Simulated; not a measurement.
# Sn2SeS (ordered alloy on rocksalt lattice): from bands to localised orbitals, part 2 of 4

Aim: build maximally localised Wannier functions for Sn2SeS (ordered alloy on rocksalt lattice) from several sets of trial orbitals, and check spreads and centres, and how well the models interpolate the bands. The runs, in order: PBE, anion s p, 4×4×4; PBE, anion s p, 4×4×2; PBE, anion s p, 6×6×4; PBE, anion p, 4×4×4; PBE, all s p, disentangled, 4×4×4; r2SCAN, anion s p, 4×4×4; r2SCAN, anion p, 4×4×4; HSE06, anion s p, 4×4×4; HSE06, all s p, disentangled, 4×4×4 (level, trial orbitals, Wannier mesh).

Plane waves, PAW; no spin-orbit coupling unless a run is so named.

## Step 4: PBE, anion s p, 6×6×4

File input.yaml:

```yaml
crystal:
  lattice:
    - [4.1743298384, 0.0, 0.0]
    - [0.0, 4.1743298384, 0.0]
    - [0.0, 0.0, 5.9301221255]
  atoms:
    - { symbol: S, position: [0.0, 0.0, 0.0] }
    - { symbol: Sn, position: [0.0, 0.0, 0.5] }
    - { symbol: Se, position: [0.5, 0.5, 0.5] }
    - { symbol: Sn, position: [0.5, 0.5, 0.0] }
kpoints:
  mp_grid: { grid: [6, 6, 4] }
  band_path:
    path:
      - [[0.0, 0.0, 0.0], [5.916879459632e-51, 0.5, -5.466638023626e-35], [0.5, 0.5, -2.150166600134e-34], [0.0, 0.0, 0.0], [-6.405435132162e-51, -1.176257226042e-51, 0.5], [-6.405435132162e-51, 0.5, 0.5], [0.5, 0.5, 0.5], [-6.405435132162e-51, -1.176257226042e-51, 0.5]]
      - [[5.916879459632e-51, 0.5, -5.466638023626e-35], [-6.405435132162e-51, 0.5, 0.5]]
      - [[0.5, 0.5, -2.150166600134e-34], [0.5, 0.5, 0.5]]
    npoints: 10
hamiltonian:
  xc: pbe
scf:
  occupations: { method: fermi_dirac, width: 0.02 }
  n_extra_bands: 6
output:
  forces: false
  stress: false
  eigenvalues: true
  wannier:
    kmesh: [6, 6, 4]
    projections:
      - { species: S, l: s, shell: 3 }
      - { species: S, l: p, shell: 3 }
      - { species: Se, l: s, shell: 4 }
      - { species: Se, l: p, shell: 4 }
    minimise: true
    write_hr: true
    conv_tol: 1.0e-08
    max_iter: 3000
  write_density: true
  write_potential: true
  elf: true
  volumetric_format: npy
```

The run is started by

```console
$ dft run input.yaml --threads 4 --pin off --max-ram 3686MiB --backend cpu --events-out ev --progress --plain --runs-dir out
```

Output:

```text
Warning: RAYON_NUM_THREADS=4 ignored (pool sized by the plan → 4); use --threads N
scf.n_extra_bands = 6 over 25 filled bands (N_el = 50.0): the run solves 31 bands
Engine: dft, aarch64-unknown-linux-gnu
Pseudopotentials: kind: paw
Pseudopotential: S, paw, valence charge 6, recommended cutoff 420 eV (normal), S.paw
Pseudopotential: Sn, paw, valence charge 14, recommended cutoff 420 eV (normal), Sn.paw
Pseudopotential: Se, paw, valence charge 16, recommended cutoff 420 eV (normal), Se.paw
Functional definition: PBE
  parameter kappa = 0.804
  parameter beta = 0.06672455060314922
  exchange = pbe_x(kappa = kappa, mu = beta*pi^2/3)
  correlation = pbe_c(beta = beta)
Crystal: 4 atoms, lattice volume = 103.333 Å³
Basis set: ecut = 420 eV, 1963 PW (Γ)
Bands: 31, of which v1, the nominal top of the filled ones, is band 25 counted from 1 (24 counted from 0)
Symmetry: 16 space group operations
Space group: P4/mmm (ITA 123), of the structure as read, at distance tolerance 4.7e-5 Å
k-points: 30 of 144
Non-local potential: S, projectors of the file, l = 0: 2, l = 1: 2, l = 2: 2
Non-local potential: Sn, projectors of the file, l = 0: 2, l = 1: 2, l = 2: 2, l = 3: 2
Non-local potential: Se, projectors of the file, l = 0: 2, l = 1: 2, l = 2: 3, l = 3: 1
PAW form: soft (Blöchl's): semilocal exchange-correlation on the pseudo side does not see the compensation charge
PAW one-centre angular grid: S, 110 points (default); XC on 64 Gauss nodes
PAW one-centre angular grid: Sn, 590 points (default); XC on 64 Gauss nodes
PAW one-centre angular grid: Se, 590 points (default); XC on 64 Gauss nodes
Initial density: superposition of atomic densities (neutral atoms: chi_scale 0, normalization atom), corrected by the library's trained network
Initial wavefunctions: pseudopotential atomic-orbital guess
Functional: x = pbe(κ = 0.804, μ = 0.2195149727645171), c = pbe(β = 0.06672455060314922)
SCF iter   1: F=—  HF=-18421.199281 eV  |F-HF|=—  |Δ(HF+E_count)|=         —  Δρ=7.45e-4  dr2=8.34e-4  ethr=1.77e-3  ⟨swp⟩=7.9  Hψ=4198  notcnv=0
preconditioner: auto → Resta (q_TF=auto, 2.417 Å⁻¹)  ε∞=2.9  [insulator: Δε(μ)=0.489 eV  Ē_g=16.674 eV  σ=0.020 eV  W_gap=1.00  n_scr=28 (ndim 8)  ℏωp=23.1 eV  f_vac=0.004  D(μ)=0.00/eV (n_scr^D=0)  ε∞_Penn≈2.9]
SCF iter   2: F=—  HF=-18421.197836 eV  |F-HF|=—  |Δ(HF+E_count)|=   1.44e-3  Δρ=4.54e-4  dr2=2.63e-4  ethr=1.67e-6  ⟨swp⟩=2.1  Hψ=2027  notcnv=0  defer=21
SCF iter   3: F=—  HF=-18421.197841 eV  |F-HF|=—  |Δ(HF+E_count)|=   4.26e-6  Δρ=1.55e-4  dr2=3.92e-5  ethr=5.27e-7  ⟨swp⟩=2.1  Hψ=1483  notcnv=0  defer=21
SCF iter   4: F=—  HF=-18421.197853 eV  |F-HF|=—  |Δ(HF+E_count)|=   1.20e-5  Δρ=7.03e-5  dr2=4.07e-6  ethr=7.85e-8  ⟨swp⟩=2.3  Hψ=1491  notcnv=0  defer=21
SCF iter   5: F=—  HF=-18421.197851 eV  |F-HF|=—  |Δ(HF+E_count)|=   1.78e-6  Δρ=1.76e-5  dr2=3.43e-7  ethr=8.13e-9  ⟨swp⟩=2.0  Hψ=1517  notcnv=0  defer=21
SCF iter   6: F=-18421.197851 eV  HF=-18421.197851 eV  |F-HF|=8.04e-9  |Δ(HF+E_count)|=   1.71e-7  Δρ=4.16e-6  dr2=1.61e-8  ethr=2.00e-10  ⟨swp⟩=6.0  Hψ=3361  notcnv=0
SCF 1 converged in 6 iterations: F = -18421.197851 eV  dr2 = 1.61e-8
NSCF: frozen V_eff on 93 k-points
NSCF: frozen V_eff on 34 k-points
the Wannier pass solved 34 of the 144 points of its mesh, and has the states at the others by symmetry: states obtained by the crystal's operations at points that were solved too leave a residual of 3.84e-13 eV (read by the count's bands and the next), within 6.67e-6 eV
SCF converged after 6 iterations
Free energy (F): -18421.197851 eV
Harris-Foulkes:  -18421.197851 eV  (|F-HF|=8.04e-9)
Internal energy: -18421.197851 eV  (E = F + TS)
E sigma→0 (E₀):  -18421.197851 eV
Entropy (-TS):   -0.000000 eV (-0.000 meV/atom)
Fermi energy:    9.191915 eV
--- Per-component energies (eV) ---
  E_band       = -580.322998
  E_kinetic    = 594.163369
  E_local      = -4608.924692  (includes V_loc(G=0)·N_el)
  E_nonlocal   = -633.020393
  E_hartree    = 2465.076446
  E_xc         = -968.137805
  E_vxc        = -378.946620  (∫ρ·V_xc dr)
  E_paw        = -10776.330331  (= ΣΔE_a)
  E_vpaw       = -483.747169  (= ΣTr[D̂ρ^β])
  E_aug_tail   = -0.000598  (compensation charges beyond the density's cutoff)
  E_ewald      = -4494.023846
  E_smearing   = -0.000000  (= −TS)
  E_closure    = -0.000000  (closes the sum)
  Σ components = -18421.197851   (vs F -18421.197851, Δ=0.00e0)
--- Band table (eV; the first three rows and the last of 30) ---
  k-point 0: bands = ["-38.9419", "-38.9399", "-38.9376", "-38.9365", "-38.9365", "-12.7880", "-12.7635", "-12.7588", "-12.7588", "-12.7458", "-12.7432", "-12.7390", "-12.7295", "-12.7247", "-12.7247", "-5.1124", "-3.6782", "2.9590", "3.2326", "3.9321", "5.0895", "5.0895", "6.4823", "6.4823", "6.5213", "11.9178", "13.3005", "13.4413", "13.4413", "14.3205", "14.3205"]
  k-point 1: bands = ["-38.9419", "-38.9399", "-38.9376", "-38.9365", "-38.9365", "-12.7832", "-12.7632", "-12.7572", "-12.7572", "-12.7452", "-12.7452", "-12.7393", "-12.7301", "-12.7265", "-12.7265", "-4.9797", "-3.8930", "2.3224", "3.2514", "4.8173", "5.2639", "5.2639", "6.2440", "6.2440", "7.5208", "11.2888", "12.1492", "13.2260", "13.2260", "13.2800", "13.9350"]
  k-point 2: bands = ["-38.9419", "-38.9399", "-38.9376", "-38.9365", "-38.9365", "-12.7775", "-12.7628", "-12.7554", "-12.7554", "-12.7481", "-12.7445", "-12.7397", "-12.7308", "-12.7285", "-12.7285", "-4.7665", "-4.1865", "2.3738", "2.5705", "5.6847", "5.6847", "5.7604", "5.7604", "7.0315", "7.1941", "10.8543", "11.1381", "12.7320", "12.9652", "13.2694", "13.2694"]
  k-point 29: bands = ["-38.9420", "-38.9397", "-38.9376", "-38.9365", "-38.9365", "-12.7688", "-12.7636", "-12.7626", "-12.7595", "-12.7595", "-12.7378", "-12.7327", "-12.7327", "-12.7308", "-12.7131", "-3.9555", "-3.4289", "1.9418", "1.9960", "3.8506", "3.8506", "4.1417", "4.1417", "7.7463", "8.0961", "10.4843", "10.4850", "13.1133", "13.1133", "13.8800", "13.8800"]
Wannier search: line search 1 of at most 3000: gauge-dependent spread (as the search counts it) 4.7930513 Å², largest recent change 2.2e-1 Å² and fall left 3.1e-4 Å² against conv_tol 1.0e-8 Å², 0 stops escaped
```

It took 5.2 s on 4 threads of Arm Neoverse V1, shared host; peak memory 0.48 GiB.

wannier.win names the bands that the functions span: 16-17, combinations of 18-25 (counted from 1; 25 are filled). Combinations are drawn from entangled bands, so such a model needn't follow any one band.

The head of wannier.spreads.toml:

```toml
omega_i_ang2 = 18.42048739936473
omega_d_ang2 = 0.0019132137726062533
omega_od_ang2 = 2.6799962218370017
omega_total_ang2 = 21.10239683497434
least_projectability = 0.6587793826905467
b_vectors_match_mmn = true
n_iter = 40
converged = true
rejected_fitted_steps = 0
```

The functions (centres in Å, on-site energies from the top of the filled bands):

| n | x | y | z | spread (Å²) | on-site (eV) | nearest atoms | distance (Å) |
| --- | --- | --- | --- | --- | --- | --- | --- |
| 1 | 0.427 | -0.297 | -0.173 | 2.514 | -6.414 | S1 | 0.55 |
| 2 | 0.001 | -0.004 | 0.524 | 2.558 | -5.986 | S1 | 0.52 |
| 3 | -0.475 | -0.217 | -0.170 | 2.516 | -6.408 | S1 | 0.55 |
| 4 | 0.045 | 0.522 | -0.164 | 2.519 | -6.396 | S1 | 0.55 |
| 5 | 1.661 | 1.749 | 2.777 | 2.753 | -6.767 | Se3 | 0.58 |
| 6 | 2.083 | 2.079 | 3.518 | 2.706 | -6.344 | Se3 | 0.55 |
| 7 | 2.600 | 1.895 | 2.789 | 2.764 | -6.736 | Se3 | 0.57 |
| 8 | 2.007 | 2.631 | 2.798 | 2.771 | -6.714 | Se3 | 0.57 |

Along the path each interpolated band stays within 0.02, 0.02, 1.79, 1.67, 0.66, 0.21, 1.52, 1.44 eV of the nearest computed level, from the lowest band up.

Misses of an eV or more mean that the model does not follow those bands.

## Step 5: PBE, anion p, 4×4×4

input.yaml: that of step 4 with these lines changed.

```diff
@@ -28,8 +28,4 @@
   wannier:
-    kmesh: [6, 6, 4]
-    projections:
-      - { species: S, l: s, shell: 3 }
-      - { species: S, l: p, shell: 3 }
-      - { species: Se, l: s, shell: 4 }
-      - { species: Se, l: p, shell: 4 }
+    kmesh: [4, 4, 4]
+    projections: [{ species: S, l: p, shell: 3 }, { species: Se, l: p, shell: 4 }]
     minimise: true
@@ -38,5 +34 @@
     max_iter: 3000
-  write_density: true
-  write_potential: true
-  elf: true
-  volumetric_format: npy
```

The run is started by

```console
$ dft run input.yaml --threads 4 --pin off --max-ram 3686MiB --backend cpu --events-out ev --progress --plain --runs-dir out
```

Output:

```text
Warning: RAYON_NUM_THREADS=4 ignored (pool sized by the plan → 4); use --threads N
scf.n_extra_bands = 6 over 25 filled bands (N_el = 50.0): the run solves 31 bands
Engine: dft, aarch64-unknown-linux-gnu
Pseudopotentials: kind: paw
Pseudopotential: S, paw, valence charge 6, recommended cutoff 420 eV (normal), S.paw
Pseudopotential: Sn, paw, valence charge 14, recommended cutoff 420 eV (normal), Sn.paw
Pseudopotential: Se, paw, valence charge 16, recommended cutoff 420 eV (normal), Se.paw
Functional definition: PBE
  parameter kappa = 0.804
  parameter beta = 0.06672455060314922
  exchange = pbe_x(kappa = kappa, mu = beta*pi^2/3)
  correlation = pbe_c(beta = beta)
Crystal: 4 atoms, lattice volume = 103.333 Å³
Basis set: ecut = 420 eV, 1963 PW (Γ)
Bands: 31, of which v1, the nominal top of the filled ones, is band 25 counted from 1 (24 counted from 0)
Symmetry: 16 space group operations
Space group: P4/mmm (ITA 123), of the structure as read, at distance tolerance 4.7e-5 Å
k-points: 30 of 144
Non-local potential: S, projectors of the file, l = 0: 2, l = 1: 2, l = 2: 2
Non-local potential: Sn, projectors of the file, l = 0: 2, l = 1: 2, l = 2: 2, l = 3: 2
Non-local potential: Se, projectors of the file, l = 0: 2, l = 1: 2, l = 2: 3, l = 3: 1
PAW form: soft (Blöchl's): semilocal exchange-correlation on the pseudo side does not see the compensation charge
PAW one-centre angular grid: S, 110 points (default); XC on 64 Gauss nodes
PAW one-centre angular grid: Sn, 590 points (default); XC on 64 Gauss nodes
PAW one-centre angular grid: Se, 590 points (default); XC on 64 Gauss nodes
Initial density: superposition of atomic densities (neutral atoms: chi_scale 0, normalization atom), corrected by the library's trained network
Initial wavefunctions: pseudopotential atomic-orbital guess
Functional: x = pbe(κ = 0.804, μ = 0.2195149727645171), c = pbe(β = 0.06672455060314922)
SCF iter   1: F=—  HF=-18421.199281 eV  |F-HF|=—  |Δ(HF+E_count)|=         —  Δρ=7.45e-4  dr2=8.34e-4  ethr=1.77e-3  ⟨swp⟩=7.9  Hψ=4198  notcnv=0
preconditioner: auto → Resta (q_TF=auto, 2.417 Å⁻¹)  ε∞=2.9  [insulator: Δε(μ)=0.489 eV  Ē_g=16.674 eV  σ=0.020 eV  W_gap=1.00  n_scr=28 (ndim 8)  ℏωp=23.1 eV  f_vac=0.004  D(μ)=0.00/eV (n_scr^D=0)  ε∞_Penn≈2.9]
SCF iter   2: F=—  HF=-18421.197836 eV  |F-HF|=—  |Δ(HF+E_count)|=   1.44e-3  Δρ=4.54e-4  dr2=2.63e-4  ethr=1.67e-6  ⟨swp⟩=2.1  Hψ=2027  notcnv=0  defer=21
SCF iter   3: F=—  HF=-18421.197841 eV  |F-HF|=—  |Δ(HF+E_count)|=   4.26e-6  Δρ=1.55e-4  dr2=3.92e-5  ethr=5.27e-7  ⟨swp⟩=2.1  Hψ=1483  notcnv=0  defer=21
SCF iter   4: F=—  HF=-18421.197853 eV  |F-HF|=—  |Δ(HF+E_count)|=   1.20e-5  Δρ=7.03e-5  dr2=4.07e-6  ethr=7.85e-8  ⟨swp⟩=2.3  Hψ=1491  notcnv=0  defer=21
SCF iter   5: F=—  HF=-18421.197851 eV  |F-HF|=—  |Δ(HF+E_count)|=   1.78e-6  Δρ=1.76e-5  dr2=3.43e-7  ethr=8.13e-9  ⟨swp⟩=2.0  Hψ=1517  notcnv=0  defer=21
SCF iter   6: F=-18421.197851 eV  HF=-18421.197851 eV  |F-HF|=8.04e-9  |Δ(HF+E_count)|=   1.71e-7  Δρ=4.16e-6  dr2=1.61e-8  ethr=2.00e-10  ⟨swp⟩=6.0  Hψ=3361  notcnv=0
SCF 1 converged in 6 iterations: F = -18421.197851 eV  dr2 = 1.61e-8
NSCF: frozen V_eff on 93 k-points
NSCF: frozen V_eff on 22 k-points
the Wannier pass solved 22 of the 64 points of its mesh, and has the states at the others by symmetry: states obtained by the crystal's operations at points that were solved too leave a residual of 4.05e-13 eV (read by the count's bands and the next), within 6.67e-6 eV
SCF converged after 6 iterations
Free energy (F): -18421.197851 eV
Harris-Foulkes:  -18421.197851 eV  (|F-HF|=8.04e-9)
Internal energy: -18421.197851 eV  (E = F + TS)
E sigma→0 (E₀):  -18421.197851 eV
Entropy (-TS):   -0.000000 eV (-0.000 meV/atom)
Fermi energy:    9.191915 eV
--- Per-component energies (eV) ---
  E_band       = -580.322998
  E_kinetic    = 594.163369
  E_local      = -4608.924692  (includes V_loc(G=0)·N_el)
  E_nonlocal   = -633.020393
  E_hartree    = 2465.076446
  E_xc         = -968.137805
  E_vxc        = -378.946620  (∫ρ·V_xc dr)
  E_paw        = -10776.330331  (= ΣΔE_a)
  E_vpaw       = -483.747169  (= ΣTr[D̂ρ^β])
  E_aug_tail   = -0.000598  (compensation charges beyond the density's cutoff)
  E_ewald      = -4494.023846
  E_smearing   = -0.000000  (= −TS)
  E_closure    = -0.000000  (closes the sum)
  Σ components = -18421.197851   (vs F -18421.197851, Δ=0.00e0)
--- Band table (eV; the first three rows and the last of 30) ---
  k-point 0: bands = ["-38.9419", "-38.9399", "-38.9376", "-38.9365", "-38.9365", "-12.7880", "-12.7635", "-12.7588", "-12.7588", "-12.7458", "-12.7432", "-12.7390", "-12.7295", "-12.7247", "-12.7247", "-5.1124", "-3.6782", "2.9590", "3.2326", "3.9321", "5.0895", "5.0895", "6.4823", "6.4823", "6.5213", "11.9178", "13.3005", "13.4413", "13.4413", "14.3205", "14.3205"]
  k-point 1: bands = ["-38.9419", "-38.9399", "-38.9376", "-38.9365", "-38.9365", "-12.7832", "-12.7632", "-12.7572", "-12.7572", "-12.7452", "-12.7452", "-12.7393", "-12.7301", "-12.7265", "-12.7265", "-4.9797", "-3.8930", "2.3224", "3.2514", "4.8173", "5.2639", "5.2639", "6.2440", "6.2440", "7.5208", "11.2888", "12.1492", "13.2260", "13.2260", "13.2800", "13.9350"]
  k-point 2: bands = ["-38.9419", "-38.9399", "-38.9376", "-38.9365", "-38.9365", "-12.7775", "-12.7628", "-12.7554", "-12.7554", "-12.7481", "-12.7445", "-12.7397", "-12.7308", "-12.7285", "-12.7285", "-4.7665", "-4.1865", "2.3738", "2.5705", "5.6847", "5.6847", "5.7604", "5.7604", "7.0315", "7.1941", "10.8543", "11.1381", "12.7320", "12.9652", "13.2694", "13.2694"]
  k-point 29: bands = ["-38.9420", "-38.9397", "-38.9376", "-38.9365", "-38.9365", "-12.7688", "-12.7636", "-12.7626", "-12.7595", "-12.7595", "-12.7378", "-12.7327", "-12.7327", "-12.7308", "-12.7131", "-3.9555", "-3.4289", "1.9418", "1.9960", "3.8506", "3.8506", "4.1417", "4.1417", "7.7463", "8.0961", "10.4843", "10.4850", "13.1133", "13.1133", "13.8800", "13.8800"]
Wannier search: line search 1 of at most 3000: gauge-dependent spread (as the search counts it) 0.3102022 Å², largest recent change 1.3e-2 Å² and fall left 2.6e-5 Å² against conv_tol 1.0e-8 Å², 0 stops escaped
```

Wall time 4.2 s (4 threads of Arm Neoverse V1, shared host); peak memory 0.43 GiB.

wannier.win names the bands that the functions span: combinations of 18-25 (counted from 1; 25 are filled). Combinations are drawn from entangled bands, so such a model needn't follow any one band.

The head of wannier.spreads.toml:

```toml
omega_i_ang2 = 19.095535494677065
omega_d_ang2 = 0.00000000000000000000000005472174592021713
omega_od_ang2 = 0.2786949538073545
omega_total_ang2 = 19.37423044848442
least_projectability = 0.6587793827106888
b_vectors_match_mmn = true
n_iter = 24
converged = true
rejected_fitted_steps = 1
```

The functions (centres in Å, on-site energies from the top of the filled bands):

| n | x | y | z | spread (Å²) | on-site (eV) | nearest atoms | distance (Å) |
| --- | --- | --- | --- | --- | --- | --- | --- |
| 1 | 0.000 | 0.000 | 0.000 | 3.462 | -4.024 | S1 | 0.00 |
| 2 | 0.000 | 0.000 | 0.000 | 2.945 | -4.070 | S1 | 0.00 |
| 3 | 0.000 | 0.000 | 0.000 | 2.945 | -4.070 | S1 | 0.00 |
| 4 | 2.087 | 2.087 | 2.965 | 3.541 | -4.308 | Se3 | 0.00 |
| 5 | 2.087 | 2.087 | 2.965 | 3.240 | -4.340 | Se3 | 0.00 |
| 6 | 2.087 | 2.087 | 2.965 | 3.240 | -4.340 | Se3 | 0.00 |

The largest hoppings ⟨m, 0|H|n, R⟩, one of each Hermitian pair (signs follow the phases of the functions):

| m | n | R | distance (Å) | t (eV) |
| --- | --- | --- | --- | --- |
| 6 | 5 | 0 1 0 | 4.17 | -0.484 |
| 5 | 6 | 0 1 0 | 4.17 | -0.484 |
| 5 | 6 | 1 0 0 | 4.17 | 0.484 |
| 6 | 5 | 1 0 0 | 4.17 | 0.484 |
| 4 | 2 | 1 0 1 | 4.18 | 0.409 |
| 4 | 2 | 0 1 0 | 4.18 | 0.409 |
| 4 | 3 | 1 1 0 | 4.18 | -0.409 |
| 4 | 3 | 0 0 1 | 4.18 | -0.409 |
| 4 | 2 | 1 0 0 | 4.18 | -0.409 |
| 4 | 2 | 0 1 1 | 4.18 | -0.409 |
| 4 | 3 | 1 1 1 | 4.18 | 0.409 |
| 3 | 4 | 0 0 0 | 4.18 | 0.409 |
| 6 | 1 | 1 1 1 | 4.18 | 0.397 |
| 1 | 6 | 0 0 0 | 4.18 | 0.397 |

Interpolated bands at the corners of the path, eV from the top of the filled bands:

| point | e1 | e2 | e3 | e4 | e5 | e6 |
| --- | --- | --- | --- | --- | --- | --- |
| Γ | -5.88 | -4.02 | -4.02 | -2.63 | -2.63 | -2.59 |
| X | -7.04 | -5.75 | -4.44 | -4.26 | -2.55 | -2.44 |
| M | -5.89 | -5.89 | -4.08 | -4.04 | -4.04 | -3.93 |
| Γ | -5.88 | -4.02 | -4.02 | -2.63 | -2.63 | -2.59 |
| Z | -4.20 | -3.42 | -3.42 | -3.35 | -3.35 | -3.31 |
| R | -8.44 | -8.32 | -2.44 | -2.41 | -2.37 | -2.31 |
| A | -5.26 | -5.26 | -4.97 | -4.97 | -2.41 | -1.97 |
| Z | -4.20 | -3.42 | -3.42 | -3.35 | -3.35 | -3.31 |
| X | -7.04 | -5.75 | -4.44 | -4.26 | -2.55 | -2.44 |
| R | -8.44 | -8.32 | -2.44 | -2.41 | -2.37 | -2.31 |
| M | -5.89 | -5.89 | -4.08 | -4.04 | -4.04 | -3.93 |
| A | -5.26 | -5.26 | -4.97 | -4.97 | -2.41 | -1.97 |

Along the path each interpolated band stays within 1.72, 1.85, 0.73, 0.29, 1.48, 1.43 eV of the nearest computed level, from the lowest band up.

Misses of an eV or more mean that the model does not follow those bands.

(Part 2 of 4 ends here.)
